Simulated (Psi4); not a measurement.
# M05-2X/2ZaPa-NR (density fitting) run of Be2H4O2 ((HBe-mu-OH)2)

Aim: the energy change on altering one bond length of Be2H4O2 ((HBe-mu-OH)2) at M05-2X/2ZaPa-NR (density fitting), from 2 runs. 

The results are computed with Psi4 1.11.

## (1) Starting point

Be2H4O2: 8 atoms, total charge 0, spin state singlet. The shape comes from GFN2-xTB, which is rough for such elements, and wasn't checked as a minimum.

Bond lengths: Be1–O3 1.579 Å, O3–Be4 1.582 Å, Be1–O6 1.581 Å, Be4–O6 1.578 Å, Be1–H2 1.286 Å, Be4–H5 1.286 Å, O3–H7 0.950 Å, O6–H8 0.950 Å. Some angles: Be1–O3–Be4 88.3°, O3–Be1–O6 91.7°, O3–Be4–O6 91.6°, Be1–O6–Be4 88.4°, Be1–O3–H7 135.9°, Be4–O3–H7 135.7°, H2–Be1–O3 134.3°, H2–Be1–O6 134.1°, O3–Be4–H5 134.1°, H5–Be4–O6 134.3°.

## (2) Energy and one-electron properties at M05-2X/2ZaPa-NR (density fitting)

The input, be2h4o2.py:

```python
import psi4

psi4.set_memory(1600000000)
psi4.set_num_threads(1)
psi4.set_output_file('output.dat', False)

mol = psi4.geometry("""
0 1
Be    -0.787650     0.486090     0.595720
H     -1.714990     1.037580     1.295880
O     -0.578040     0.228490    -0.947650
Be     0.787800    -0.487220    -0.595490
H      1.697460    -1.070810    -1.292530
O      0.586650    -0.212280     0.945650
H     -1.066750     0.408030    -1.742090
H      1.075530    -0.389870     1.740500
symmetry c1
""")

psi4.set_options({
    'basis': '2ZaPa-NR',
    'reference': 'rks',
    'scf_type': 'disk_df',
})

energy_value, wavefunction = psi4.energy("m05-2x", return_wfn=True)
psi4.oeprop(wavefunction, "MULLIKEN_CHARGES", "MULTIPOLE(3)", "MAYER_INDICES", "DIPOLE", "WIBERG_LOWDIN_INDICES", title="M05-2X")
print(f'm05-2x energy: {energy_value:.10f} Eh')
for k, v in sorted(psi4.core.scalar_variables().items()):
    print(f'{k:45s} {v:18.10f}')
```

Command:

```sh
$ python be2h4o2.py
```

output.dat:

```text
Psi4 1.11 release

   => Loading Basis Set <=

    Name: 2ZAPA-NR
    Role: ORBITAL
    Keyword: BASIS

         ---------------------------------------------------------
                                   SCF
                              RKS Reference
                        1 Threads,   1525 MiB Core
         ---------------------------------------------------------

  ==> Geometry <==

    Molecular point group: c1
    Full point group: C1

    Geometry (in Angstrom), charge = 0, multiplicity = 1:

[... 146 lines left out ...]
   @DF-RKS iter   2:  -182.12496040750332    9.39216e-02   1.12491e-02 ADIIS/DIIS
[... 4 lines left out ...]
   @DF-RKS iter   7:  -182.54006759052098   -3.79023e-08   1.27155e-06 DIIS
[... 38 lines left out ...]
    Nuclear Repulsion Energy =             88.6234373035347005
[... 4 lines left out ...]
    VV10 Nonlocal Energy =                  0.0000000000000000
[... 35 lines left out ...]
 Dipole X            :          0.0236427           -0.0127556            0.0108871
[... 29 lines left out ...]
 Dipole Z            :         -0.0032194            0.0023820           -0.0008373
[... 50 lines left out ...]
                 1                   2                   3                   4                   5

    1     0.00000000000000     0.80706838936962     0.81778505884532     0.17643905088815     0.03963416709282
    2     0.80706838936962     0.00000000000000     0.06968354729108     0.03964123124297     0.00472603868149
    3     0.81778505884532     0.06968354729108     0.00000000000000     0.81365840874930     0.06942280712795
[... 4 lines of this table left out ...]
    8     0.03708849303038     0.00964372044242     0.01089347322573     0.03717432210119     0.00961526493596

                 6                   7                   8

    1     0.81434354033145     0.03717688349807     0.03708849303038
    2     0.06951036829300     0.00961992620359     0.00964372044242
    3     0.10636183127716     0.92761542357605     0.01089347322573
[... 4 lines of this table left out ...]
    8     0.92737526047384     0.00115777754880     0.00000000000000

  Atomic Valences:

 #  #
 Irrep: 1
      1:    2.729535583055802
      2:    1.009893221524174
      3:    2.815420550092587
      4:    2.728945686455995
      5:    1.009890692723457
      6:    2.816104365424724
      7:    1.033090053664826
      8:    1.032948311758312
```

The script printed:

```text
m05-2x energy: -182.5400675959 Eh
CURRENT ENERGY                                   -182.5400675959
CURRENT REFERENCE ENERGY                         -182.5400675959
DD SOLVATION ENERGY                                 0.0000000000
DFT FUNCTIONAL TOTAL ENERGY                      -182.5400675959
DFT TOTAL ENERGY                                 -182.5400675959
DFT VV10 ENERGY                                     0.0000000000
DFT XC ENERGY                                     -11.3863131447
GRID ELECTRONS ALPHA                               14.0000050080
GRID ELECTRONS BETA                                14.0000050080
GRID ELECTRONS TOTAL                               28.0000100160
NUCLEAR REPULSION ENERGY                           88.6234373035
ONE-ELECTRON ENERGY                              -424.4262973223
PCM POLARIZATION ENERGY                             0.0000000000
PE ENERGY                                           0.0000000000
SCF ITERATION ENERGY                             -182.5400675959
SCF ITERATIONS                                      8.0000000000
SCF TOTAL ENERGY                                 -182.5400675959
TWO-ELECTRON ENERGY                               164.6491055676
XC GRID RADIAL POINTS                              75.0000000000
XC GRID SPHERICAL POINTS                          302.0000000000
XC GRID TOTAL POINTS                           173958.0000000000
```

It took 17 s on 1 thread of AMD EPYC 7R43 (Zen 3), shared host; peak memory 0.79 GiB.

Atomic charges (e):

```
atom  Mulliken
 Be1    +0.134
  H2    -0.130
  O3    -0.317
 Be4    +0.135
  H5    -0.130
  O6    -0.316
  H7    +0.311
  H8    +0.311
```

## (3) The distorted shape, same level

The input, job.py:

```python
import psi4

psi4.set_memory(1600000000)
psi4.set_num_threads(1)
psi4.core.set_output_file('output.dat', False)

geom = psi4.geometry("""
0 1
Be    -1.151536     0.719540     0.874553
H     -2.078876     1.271030     1.574713
O     -0.941926     0.461940    -0.668817
Be     0.423914    -0.253770    -0.316657
H      1.697460    -1.070810    -1.292530
O      0.222764     0.021170     1.224483
H     -1.430636     0.641480    -1.463257
H      0.711644    -0.156420     2.019333
symmetry c1
""")

psi4.set_options(dict(reference='rks', scf_type='disk_df'))

E, wfn = psi4.energy("m05-2x/2ZaPa-NR", return_wfn=True)
psi4.oeprop(wfn, "MULLIKEN_CHARGES", "MULTIPOLE(3)", "MAYER_INDICES", "DIPOLE", "WIBERG_LOWDIN_INDICES")
print('E =', round(E, 9))
```

Command:

```sh
$ python job.py
```

output.dat:

```text
=> Loading Basis Set <=

    Name: 2ZAPA-NR
    Role: ORBITAL
    Keyword: BASIS

         ---------------------------------------------------------
                                   SCF
                              RKS Reference
                        1 Threads,   1525 MiB Core
         ---------------------------------------------------------

  ==> Geometry <==

    Molecular point group: c1
    Full point group: C1

    Geometry (in Angstrom), charge = 0, multiplicity = 1:

[... 146 lines left out ...]
   @DF-RKS iter   2:  -182.08847611382404    1.05261e-01   1.13427e-02 ADIIS/DIIS
[... 4 lines left out ...]
   @DF-RKS iter   7:  -182.51129152860759   -5.39133e-08   1.48680e-06 DIIS
[... 38 lines left out ...]
    Nuclear Repulsion Energy =             87.5405373043661399
[... 4 lines left out ...]
    VV10 Nonlocal Energy =                  0.0000000000000000
[... 34 lines left out ...]
 Dipole X            :         -0.6401646            0.3158451           -0.3243195
[... 29 lines left out ...]
 Dipole Z            :          0.5049522           -0.2494131            0.2555391
[... 50 lines left out ...]
                 1                   2                   3                   4                   5

    1     0.00000000000000     0.80673301154661     0.81358710861641     0.18068128002704     0.04840071327651
    2     0.80673301154661     0.00000000000000     0.06997017677694     0.04088602765396     0.00352799787530
    3     0.81358710861641     0.06997017677694     0.00000000000000     0.82386624023350     0.06107169816363
[... 4 lines of this table left out ...]
    8     0.03741475329657     0.00990122155958     0.01107309034155     0.03833659250329     0.01135797859320

                 6                   7                   8

    1     0.81014309204364     0.03750079859692     0.03741475329657
    2     0.06979579482443     0.00987691845824     0.00990122155958
    3     0.10846186850526     0.92379566423927     0.01107309034155
[... 4 lines of this table left out ...]
    8     0.92355164051524     0.00126046589479     0.00000000000000

  Atomic Valences:

 #  #
 Irrep: 1
      1:    2.734460757403705
      2:    1.010691148695056
      3:    2.811825846876556
      4:    2.747463119738392
      5:    0.994425599494012
      6:    2.812422774436203
      7:    1.033056172429929
      8:    1.032895742704211
```

Standard output:

```text
E = -182.511291536
```

Wall time 15 s (1 thread of AMD EPYC 7R43 (Zen 3), shared host); peak memory 1.3 GiB.

Atomic charges (e):

```
atom  Mulliken
 Be1    +0.129
  H2    -0.119
  O3    -0.268
 Be4    +0.100
  H5    -0.215
  O6    -0.267
  H7    +0.320
  H8    +0.321
```

## (4) What came out

At M05-2X/2ZaPa-NR (density fitting):

| quantity | value |
| --- | --- |
| first shape: total energy | -182.54007 Eh |
| first shape: dipole moment | 0.05 D |
| first shape: HOMO energy | -9.33 eV |
| first shape: LUMO energy | 0.51 eV |
| first shape: HOMO–LUMO gap | 9.85 eV |
| distorted shape: total energy | -182.51129 Eh |
| distorted shape: dipole moment | 1.20 D |
| distorted shape: HOMO energy | -8.22 eV |
| distorted shape: LUMO energy | 0.38 eV |
| distorted shape: HOMO–LUMO gap | 8.60 eV |
| energy change with the Be4–H5 bond stretched from 1.286 to 1.801 Å | 0.783 eV |

One bond (distorted shape) is far stretched, which a spin-restricted single reference describes badly; a broken-symmetry solution may lie lower. With the Be4–H5 bond stretched from 1.286 to 1.801 Å the energy rises by 0.78 eV (18.1 kcal/mol). The first shape isn't relaxed at this level, so the change isn't measured from a minimum. Mulliken charges (first shape) run from -0.32 on O3 to +0.31 on H8; they depend strongly on the basis. Mulliken charges (distorted shape) run from -0.27 on O3 to +0.32 on H8; they depend strongly on the basis.
